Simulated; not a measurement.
# La2SiF2: the cost of one run

Method: DFT PBE, scalar-relativistic, plane waves, PAW.

1 further run of the same task is left out (set aside as unsound or not needed).

### Step 1. Starting point

Symmetry: I4/mmm, No. 139, tetragonal system. Conventional cell: a = 3.463 Å, b = 3.463 Å, c = 15.792 Å, α = 90.00°, β = 90.00°, γ = 90.00°. La (site symmetry 4mm) is surrounded by 5 F at 2.57 to 2.75 Å and 4 Si at 3.18 Å. Si (site symmetry 4/mmm) is surrounded by 8 La at 3.18 Å. Around F (site symmetry 4mm) lie 5 La at 2.57 to 2.75 Å.

Structure file:

```
CELL_PARAMETERS angstrom
-1.73157 1.73157 7.89621
1.73157 -1.73157 7.89621
1.73157 1.73157 -7.89621
ATOMIC_POSITIONS crystal
La 0.37118 0.37118 0.00000
La 0.62882 0.62882 0.00000
Si 0.00000 0.00000 0.00000
F 0.20826 0.20826 0.00000
F 0.79174 0.79174 0.00000
```

It is the end of an earlier relaxation with the same method, from a database cell with other species swapped in; it needn't be the stable form of this composition. At a tolerance of 0.05 Å it has space group I4/mmm (No. 139); it has 18.94 Å³/atom, an uncorrected energy of -2.23 eV/atom over the elements.

### Step 2. Bands, states and charges

The input, input.yaml:

```yaml
crystal:
  lattice:
    - [-1.7315694136, 1.7315694136, 7.8962068468]
    - [1.7315694136, -1.7315694136, 7.8962068468]
    - [1.7315694136, 1.7315694136, -7.8962068468]
  atoms:
    - { symbol: La, position: [0.3711760291, 0.3711760291, 0.0] }
    - { symbol: La, position: [0.6288239709, 0.6288239709, 0.0] }
    - { symbol: Si, position: [0.0, 0.0, 0.0] }
    - { symbol: F, position: [0.2082640576, 0.2082640576, 0.0] }
    - { symbol: F, position: [0.7917359424, 0.7917359424, 0.0] }
basis:
  ecutwfc: 420
kpoints:
  mp_grid: { grid: [16, 16, 16] }
  band_path:
    path:
      - [[0.0, 0.0, 0.0], [0.0, 0.0, 0.5], [0.25, 0.25, 0.25], [0.0, 0.5, 0.0], [0.0, 0.0, 0.0], [0.5, 0.5, -0.5], [0.26202217, 0.73797783, -0.26202217]]
      - [[-0.26202217, 0.26202217, 0.26202217], [0.0, 0.0, 0.0]]
      - [[0.0, 0.0, 0.5], [-0.02404434, 0.02404434, 0.5]]
      - [[0.5, 0.5, -0.02404434], [0.5, 0.5, -0.5]]
    npoints: 14
hamiltonian:
  xc: pbe
scf:
  occupations: { method: gaussian, width: 0.1 }
  n_extra_bands: 12
output:
  forces: true
  stress: true
  eigenvalues: true
  populations: true
  dos: { projected: true, de: 0.02, nscf_kmesh: { grid: [20, 20, 20] } }
  bader: true
  write_density: true
  write_potential: true
  elf: true
  volumetric_format: npy
```

On the command line:

```
$ dft run input.yaml --threads 1 --pin off --max-ram 2560MiB --backend cpu --events-out ev --progress --plain --runs-dir out
```

**Question.** How long does this run take on 1 thread of Arm Neoverse V2, shared host, and how much memory does it need?

About 3 min, with a peak of 1.4 GiB.
